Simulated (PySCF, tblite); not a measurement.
# C3H12Ge2Si2: geometry, infrared bands and NMR shifts

What infrared bands and NMR shifts should C3H12Ge2Si2 (`C=C[C@@H]1[SiH2][SiH2][GeH2][GeH2]1`) show?

The runs use tblite 0.8.0 and PySCF 2.14.0, with density-fitted response routines of our own; the level of theory stands in each step. All values are computed, except where a source is named. Atoms count from 0, in the outputs and in this text.

## Step 1: The molecule as given

19 atoms, charge 0, multiplicity 1; geometry from: force field or distance geometry start.

Bonds of the start (Å): C0–C1 1.35, C1–C2 1.51, C2–Si3 1.89, Si3–Si4 2.22, Si4–Ge5 2.29, Ge5–Ge6 2.39, Ge6–C2 1.97, C0–H7 1.08, C0–H8 1.08, C1–H9 1.08, C2–H10 1.10, Si3–H11 1.48, Si3–H12 1.46, Si4–H13 1.48, Si4–H14 1.47, Ge5–H15 1.55, Ge5–H16 1.55, Ge6–H17 1.56, Ge6–H18 1.55.

## Step 2: Geometry optimisation with GFN2-xTB

The job: settings as JSON, then the geometry in Å.

```
{"job": {"kind": "relax", "xc": "GFN2-xTB", "basis": "xTB"}, "charge": 0, "multiplicity": 1}
C      2.924700    -0.159600    -0.155800
C      1.737000     0.449000     0.050500
C      0.697800    -0.182100     0.939700
Si    -0.138900    -1.609400     0.033100
Si    -1.506800    -0.759700    -1.494800
Ge    -2.128100     1.221300    -0.518700
Ge    -0.680200     1.150100     1.379800
H      3.145400    -1.117000     0.294600
H      3.667900     0.315500    -0.781000
H      1.560600     1.414500    -0.389100
H      1.145400    -0.542000     1.878700
H     -0.949200    -2.372900     1.014100
H      0.855000    -2.502200    -0.563800
H     -0.756000    -0.486700    -2.742500
H     -2.668900    -1.622000    -1.733400
H     -3.613100     1.202400    -0.068700
H     -1.771300     2.426300    -1.427300
H     -1.486700     0.647900     2.612600
H     -0.044500     2.535900     1.664600
```

Run with:

```
$ OMP_NUM_THREADS=1 python probes_run.py task.json out
```

The driver reads the jobs from task.json and runs them one after another.

The program printed:

```text
step      E/eV     max force
  0    -538.27323    2.163
  1    -538.38880    1.579
  2    -538.45474    0.495
  3    -538.49325    0.430
  4    -538.54109    0.377
  5    -538.57135    0.425
  6    -538.60503    0.380
  7    -538.63251    0.398
  8    -538.65901    0.330
  9    -538.67468    0.258
 10    -538.68030    0.150
 11    -538.68308    0.117
 12    -538.68640    0.122
 13    -538.68948    0.122
 14    -538.69178    0.106
 15    -538.69319    0.084
 16    -538.69433    0.078
 17    -538.69547    0.078
 18    -538.69662    0.075
 19    -538.69756    0.088
 20    -538.69831    0.088
 21    -538.69914    0.086
 22    -538.70036    0.108
 23    -538.70210    0.120
 24    -538.70425    0.107
 25    -538.70671    0.142
 26    -538.70965    0.148
 27    -538.71307    0.178
 28    -538.71669    0.167
 29    -538.72020    0.166
 30    -538.72341    0.174
 31    -538.72682    0.152
 32    -538.73118    0.178
 33    -538.73569    0.170
 34    -538.73626    0.328
 35    -538.74096    0.196
 36    -538.74346    0.118
 37    -538.74600    0.096
 38    -538.75097    0.099
 39    -538.75369    0.117
 40    -538.75617    0.121
 41    -538.75806    0.103
 42    -538.75982    0.088
 43    -538.76137    0.095
 44    -538.76299    0.110
 45    -538.76485    0.120
 46    -538.76668    0.124
 47    -538.76836    0.124
 48    -538.76974    0.151
 49    -538.77123    0.134
 50    -538.77256    0.093
 51    -538.77404    0.085
 52    -538.77534    0.092
 53    -538.77672    0.088
 54    -538.77790    0.093
 55    -538.77905    0.122
 56    -538.78000    0.090
 57    -538.78089    0.068
 58    -538.78155    0.056
 59    -538.78213    0.057
 60    -538.78274    0.067
 61    -538.78345    0.072
 62    -538.78406    0.065
 63    -538.78452    0.048
 64    -538.78488    0.049
 65    -538.78534    0.051
 66    -538.78586    0.059
 67    -538.78642    0.067
 68    -538.78680    0.048
 69    -538.78705    0.041
 70    -538.78727    0.040
 71    -538.78754    0.044
 72    -538.78781    0.047
 73    -538.78803    0.037
 74    -538.78817    0.029
 75    -538.78825    0.021
 76    -538.78834    0.031
 77    -538.78843    0.036
 78    -538.78855    0.029
 79    -538.78867    0.025
 80    -538.78878    0.033
 81    -538.78889    0.044
 82    -538.78900    0.043
 83    -538.78911    0.036
 84    -538.78921    0.026
 85    -538.78929    0.026
 86    -538.78936    0.029
 87    -538.78941    0.024
 88    -538.78946    0.019
 89    -538.78951    0.012
 90    -538.78955    0.020
 91    -538.78959    0.020
 92    -538.78962    0.021
 93    -538.78966    0.018
 94    -538.78971    0.016
 95    -538.78976    0.019
 96    -538.78981    0.018
 97    -538.78985    0.022
 98    -538.78988    0.019
 99    -538.78993    0.016
100    -538.78998    0.018
101    -538.79004    0.019
102    -538.79010    0.017
103    -538.79014    0.016
104    -538.79020    0.017
105    -538.79028    0.026
106    -538.79041    0.038
107    -538.79056    0.038
108    -538.79067    0.020
109    -538.79073    0.017
110    -538.79078    0.016
111    -538.79084    0.029
112    -538.79096    0.040
113    -538.79114    0.043
114    -538.79132    0.037
115    -538.79142    0.017
116    -538.79145    0.012
117    -538.79147    0.011
118    -538.79151    0.019
119    -538.79158    0.029
120    -538.79168    0.030
121    -538.79177    0.023
122    -538.79181    0.010
123    -538.79182    0.008
```

Step by step: (not every step is listed)

```
step  energy from step 0 (eV)  largest force (eV/Å)
   0                   0.0000                2.1632
   1                  -0.1156                1.5792
   2                  -0.1815                0.4950
   3                  -0.2200                0.4295
   4                  -0.2679                0.3772
   5                  -0.2981                0.4245
   6                  -0.3318                0.3804
   7                  -0.3593                0.3980
   8                  -0.3858                0.3296
  19                  -0.4243                0.0884
  30                  -0.4502                0.1742
  41                  -0.4848                0.1032
  52                  -0.5021                0.0916
  63                  -0.5113                0.0480
  74                  -0.5149                0.0290
  85                  -0.5161                0.0260
  96                  -0.5166                0.0178
 107                  -0.5173                0.0385
 118                  -0.5183                0.0188
 119                  -0.5183                0.0289
 120                  -0.5185                0.0297
 121                  -0.5185                0.0228
 122                  -0.5186                0.0105
 123                  -0.5186                0.0082
```

Distances of close pairs at the start and the end, largest changes first:

```
   bond  before (Å)  after (Å)  change (Å)
Si3–Si4       2.220      2.336      +0.116
Si4–Ge5       2.294      2.368      +0.074
 C2–Ge6       1.967      2.011      +0.044
Ge5–H15       1.552      1.514      -0.038
Ge6–H17       1.556      1.520      -0.037
Ge5–H16       1.551      1.515      -0.036
Ge6–H18       1.551      1.517      -0.034
 C2–Si3       1.887      1.916      +0.029
```

The final coordinates are the input of the step that follows.

## Step 3: Infrared spectrum with GFN2-xTB

The job: settings as JSON, then the geometry in Å.

```
{"job": {"kind": "ir", "xc": "GFN2-xTB", "basis": "xTB"}, "charge": 0, "multiplicity": 1}
C      2.958218     0.286222     0.081129
C      1.649802     0.213904    -0.097183
C      0.684579    -0.375821     0.859023
Si    -0.246835    -1.817968     0.009300
Si    -1.641469    -0.818383    -1.575674
Ge    -1.988358     1.298526    -0.572022
Ge    -0.601126     1.080758     1.376793
H      3.424701    -0.106114     0.970379
H      3.613431     0.736207    -0.645254
H      1.210521     0.619106    -1.007323
H      1.215819    -0.736902     1.741779
H     -0.997575    -2.532050     1.055108
H      0.756649    -2.745712    -0.530265
H     -1.045845    -0.658514    -2.908040
H     -2.926636    -1.495855    -1.779020
H     -3.398825     1.656562    -0.154878
H     -1.591238     2.543402    -1.338685
H     -1.321240     0.617648     2.632549
H      0.235625     2.244236     1.874823
```

The program printed:

```text
mode    cm-1     km/mol
  1      40.5      0.12
  2      55.2      0.21
  3      73.1      0.02
  4     130.0      1.03
  5     156.5      0.14
  6     219.7      2.11
  7     243.0      2.95
  8     253.5     23.37
  9     273.0      2.52
 10     314.6      4.07
 11     332.3     17.37
 12     339.7      6.11
 13     348.9     26.63
 14     417.0      6.99
 15     426.6     26.77
 16     437.4    163.03
 17     503.4      4.69
 18     536.4     13.39
 19     558.3     32.16
 20     569.9     29.69
 21     599.1    115.81
 22     610.1    285.17
 23     623.4    203.32
 24     644.7    262.22
 25     706.4    467.00
 26     773.7    152.63
 27     784.4     89.43
 28     798.0    260.69
 29     846.5    261.64
 30     866.5      6.39
 31     870.0    250.51
 32     952.6     19.64
 33     999.5      0.38
 34    1056.9     22.12
 35    1103.6     58.62
 36    1202.5      7.97
 37    1309.3      2.23
 38    1416.1      9.24
 39    1693.9     34.56
 40    1810.8    448.33
 41    1841.0    409.16
 42    1892.5    180.26
 43    1915.2    900.35
 44    2166.4    135.23
 45    2192.0    178.04
 46    2194.9    381.69
 47    2204.8    564.10
 48    2938.4     35.83
 49    2964.0     76.36
 50    3093.9     23.71
 51    3119.5     44.85
```

The strongest bands and the atoms that carry them (share of the mass-weighted mode):

```
cm⁻¹  km/mol                                   atoms
 610   285.2  H15 27 %, H17 17 %, H13 15 %, H11 12 %
 645   262.2  H11 22 %, H17 19 %, H12 15 %, H13 10 %
 706   467.0             C2 26 %, H12 16 %, H17 13 %
1811   448.3                      H17 50 %, H18 35 %
1841   409.2                      H16 47 %, H15 38 %
1915   900.4  H15 41 %, H16 34 %, H18 13 %, H17 11 %
2195   381.7            H13 47 %, H12 25 %, H14 24 %
2205   564.1                      H14 71 %, H12 13 %
```

## Step 4: Nuclear shieldings: PBE0/pcSseg-1

The job, as its differences from that of step 3:

```diff
@@ -1,2 +1,2 @@
-{"job": {"kind": "ir", "xc": "GFN2-xTB", "basis": "xTB"}, "charge": 0, "multiplicity": 1}
+{"job": {"kind": "nmr", "xc": "PBE0", "basis": "pcSseg-1"}, "charge": 0, "multiplicity": 1}
 C      2.958218     0.286222     0.081129
```

Method: GIAO PBE0/pcSseg-1 NMR shielding, non-relativistic, gas phase.

The program printed:

```text
coarse grid: 72864 points
cycle   1  E = -4853.0241409576  dE = -8.242e-01  |g| = 1.211e+00  |ddm| = 4.234e+00
cycle   2  E = -4852.9736102993  dE =  5.053e-02  |g| = 1.215e+00  |ddm| = 1.309e+00
cycle   3  E = -4853.1248465972  dE = -1.512e-01  |g| = 1.395e-01  |ddm| = 9.213e-01
cycle   4  E = -4853.1285527682  dE = -3.706e-03  |g| = 4.837e-02  |ddm| = 2.001e-01
cycle   5  E = -4853.1291753364  dE = -6.226e-04  |g| = 1.144e-02  |ddm| = 5.842e-02
cycle   6  E = -4853.1292069209  dE = -3.158e-05  |g| = 3.749e-03  |ddm| = 1.618e-02
cycle   7  E = -4853.1292104419  dE = -3.521e-06  |g| = 1.183e-03  |ddm| = 4.335e-03
final grid: 148016 points
cycle   8  E = -4853.1292656907  dE =  2.538e-07  |g| = 1.737e-03  |ddm| = 4.257e-03
cycle   9  E = -4853.1292645290  dE =  1.162e-06  |g| = 2.800e-03  |ddm| = 3.781e-03
cycle  10  E = -4853.1292664124  dE = -1.883e-06  |g| = 2.781e-04  |ddm| = 2.303e-03
cycle  11  E = -4853.1292664343  dE = -2.191e-08  |g| = 3.205e-05  |ddm| = 3.490e-04
cycle  12  E = -4853.1292664345  dE = -1.855e-10  |g| = 4.502e-06  |ddm| = 4.007e-05
converged SCF energy = -4853.1292664345

GIAO shielding tensors (ppm)
atom      isotropic    diamagn.    paramagn.     s11        s22        s33       span
  0 C       71.811     251.397    -179.586    -35.612     95.539    155.507    191.120
  1 C       40.608     258.721    -218.112    -87.196     52.354    156.667    243.864
  2 C      162.966     253.321     -90.355    150.813    158.659    179.426     28.613
  3 Si     409.968     879.557    -469.589    353.384    406.546    469.974    116.590
  4 Si     470.557     880.069    -409.512    461.140    462.631    487.901     26.761
  5 Ge    1721.816    2757.736   -1035.919   1663.382   1725.147   1776.921    113.539
  6 Ge    1520.100    2755.973   -1235.872   1392.847   1502.892   1664.561    271.714
  7 H       26.429      30.969      -4.540     22.423     25.121     31.743      9.320
  8 H       26.736      29.503      -2.767     23.062     24.906     32.239      9.177
  9 H       26.243      33.341      -7.098     21.751     23.873     33.107     11.356
 10 H       29.334      33.640      -4.306     25.389     26.652     35.961     10.572
 11 H       27.568      29.481      -1.913     23.714     24.696     34.293     10.579
 12 H       27.610      28.758      -1.148     23.317     25.304     34.209     10.892
 13 H       28.032      28.289      -0.257     24.095     24.696     35.307     11.212
 14 H       28.105      28.281      -0.176     23.648     25.045     35.621     11.973
 15 H       28.246      29.505      -1.259     21.135     21.843     41.761     20.626
 16 H       28.159      29.524      -1.365     21.145     21.970     41.362     20.217
 17 H       27.530      30.427      -2.896     20.795     21.788     40.007     19.212
 18 H       27.606      29.803      -2.197     20.684     22.140     39.994     19.310
```

It took 91 s on 1 thread of Arm Neoverse V1, shared host; peak memory 1.1 GiB.

The references, computed at this level on geometries of the same kind, shield at (ppm): 1H TMS 31.72, 13C TMS 186.9, 29Si TMS 349.2, 73Ge GeMe4 1331. Their shielding less the atom's gives the shift. The references are single molecules in the gas phase.

```
atoms                                                     environment  σ (ppm)  δ (ppm)
   C1                                                       alkene CH     40.6    146.3
   C0                                            terminal =CH2 carbon     71.8    115.1
   C2                              allylic sp3 CH bonded to Ge and Si    163.0     24.0
   H9                                        hydrogen on an alkene CH    26.24     5.47
   H7                              hydrogen on a terminal =CH2 carbon    26.43     5.29
   H8                              hydrogen on a terminal =CH2 carbon    26.74     4.98
  H17   hydrogen on a germanium bonded to C, Ge, in a 5-membered ring    27.53     4.19
  H11     hydrogen on a silicon bonded to C, Si, in a 5-membered ring    27.57     4.15
  H18   hydrogen on a germanium bonded to C, Ge, in a 5-membered ring    27.61     4.11
  H12     hydrogen on a silicon bonded to C, Si, in a 5-membered ring    27.61     4.11
  H13    hydrogen on a silicon bonded to Ge, Si, in a 5-membered ring    28.03     3.68
  H14    hydrogen on a silicon bonded to Ge, Si, in a 5-membered ring    28.10     3.61
  H16  hydrogen on a germanium bonded to Ge, Si, in a 5-membered ring    28.16     3.56
  H15  hydrogen on a germanium bonded to Ge, Si, in a 5-membered ring    28.25     3.47
  H10               hydrogen on an allylic sp3 CH bonded to Ge and Si    29.33     2.38
  Si3              silicon bonded to C, Si, 2 H, in a 5-membered ring    410.0    -60.8
  Si4             silicon bonded to Ge, Si, 2 H, in a 5-membered ring    470.6   -121.4
  Ge6            germanium bonded to C, Ge, 2 H, in a 5-membered ring     1520     -189
  Ge5           germanium bonded to Ge, Si, 2 H, in a 5-membered ring     1722     -391
```

The run also stored atomic charges by several schemes (e):

```
atoms  Mulliken    IAO  Hirshfeld  ESP fit
   C0     -0.13  -0.34      -0.11    -0.49
   C1     -0.19  -0.13      -0.05    -0.07
   C2     -0.73  -0.58      -0.18    -0.25
  Si3      0.39   0.46       0.23     0.18
  Si4      0.18   0.16       0.15     0.15
  Ge5     -0.25   0.07       0.14     0.00
  Ge6      0.22   0.36       0.23     0.14
```

Mayer bond orders: C0–C1 1.98, C1–C2 0.97, C2–Si3 0.86, Si3–Si4 0.88, Si4–Ge5 0.87, Ge5–Ge6 0.91, Ge6–C2 0.87.

Ring of atoms C2, Si3, Si4, Ge5, Ge6: NICS(0) -3.7, NICS(1) -2.9, NICS(1)zz 0.5 ppm (means of both faces).

The fields below are evaluated on a grid from the run's orbitals.

Frontier orbitals at PBE0/pcSseg-1, with the share of their density that lies nearest to each atom:

```
orbital  energy (eV)                                      lies on
   HOMO        -6.92                    C0 32 %; C1 19 %; C2 15 %
   LUMO        -0.76  Si4 16 %; Ge5 14 %; H13, H16 about 9 % each
```

ELF in a plane through or near 5 of the atoms.

Ten even steps from ' ' (0.00) to '@' (1.00):
```
                                                        
                                                        
                      --++--..                          
                    ##@@@@@@++..                        
                  --@@@@@@@@##::..        ....          
                  ::%%@@@@%%==::--::....--####--        
                    ..**++::**--::++::--%%@@@@%%        
                      ::::==##++::**====%%@@@@%%        
        --**--      ::**%%==..::++++----==****--        
        @@@@@@::  ::**..::%%++::..::::....              
        %%@@%%::  ::++::--%%**::....::::..              
        ::++--      ::**@@**..::##++--::----..          
                      --::--##::##%%==++%%@@@@**        
                    ::%%%%..::  ##**--**@@@@@@%%        
                  --@@@@@@@@##----::..::##@@%%==        
                  ==@@@@@@@@%%::..      ::==::          
                  ..##@@@@@@++                          
                      ::==::                            
                                                        
                                                        
```
The map spans 12.3 Å across and 10.8 Å up, centred on the molecule. Atoms in the plane (x, y in Å): C2 (-0.9, 0.0), Si3 (0.2, -1.6), Ge6 (0.2, 1.6), H12 (-0.7, -2.7), H18 (-0.7, 2.8).

On the surface of density 0.002 e/bohr³ the electrostatic potential runs from -0.65 V near C0 to 1.03 V near H11.

## Step 5: Summary of results

| quantity | value |
| --- | --- |
| strongest single infrared mode (GFN2-xTB) | 1915 cm⁻¹, 900 km/mol |
| zero-point energy (GFN2-xTB) | 74.9 kcal/mol |
| 13C shifts against TMS (PBE0/pcSseg-1) | 146.3, 115.1, 24.0 ppm |
| 1H shifts against TMS (PBE0/pcSseg-1) | 5.47, 5.29, 4.98, 4.19, 4.15, 4.11, 4.11, 3.68, 3.61, 3.56, 3.47, 2.38 ppm |
| 29Si shifts against TMS (PBE0/pcSseg-1) | -60.8, -121.4 ppm |
| 73Ge shifts against GeMe4 (PBE0/pcSseg-1) | -189, -391 ppm |
| surface potential, least and greatest | -0.65 V and 1.03 V |

What this shows: Over 123 steps the energy fell by 0.519 eV; of the close pairs, Si3–Si4 changed most, 2.220 to 2.336 Å. All 51 modes are real, so the xTB geometry is a minimum. The strongest single mode, at 1915 cm⁻¹, moves mainly H15 and H16. Unscaled tight-binding wavenumbers are off by several per cent, some by more. Its intensities can rank the bands wrongly. C1 (alkene CH) lies farthest downfield among carbon, at 146.3 ppm; the olefinic region. H9 (hydrogen on an alkene CH) lies farthest downfield among hydrogen, at 5.47 ppm; olefinic region. At PBE0/pcSseg-1: The widest tensor belongs to Ge6: span 272 ppm, with a paramagnetic part of -1236 ppm. At PBE0/pcSseg-1, counted by nearest atom on the grid, the HOMO lies on C0 32 %; C1 19 %, the LUMO on Si4 16 %; Ge5 14 %. Spin-orbit coupling is left out, which matters for shieldings and couplings at and beside the heavy atoms.
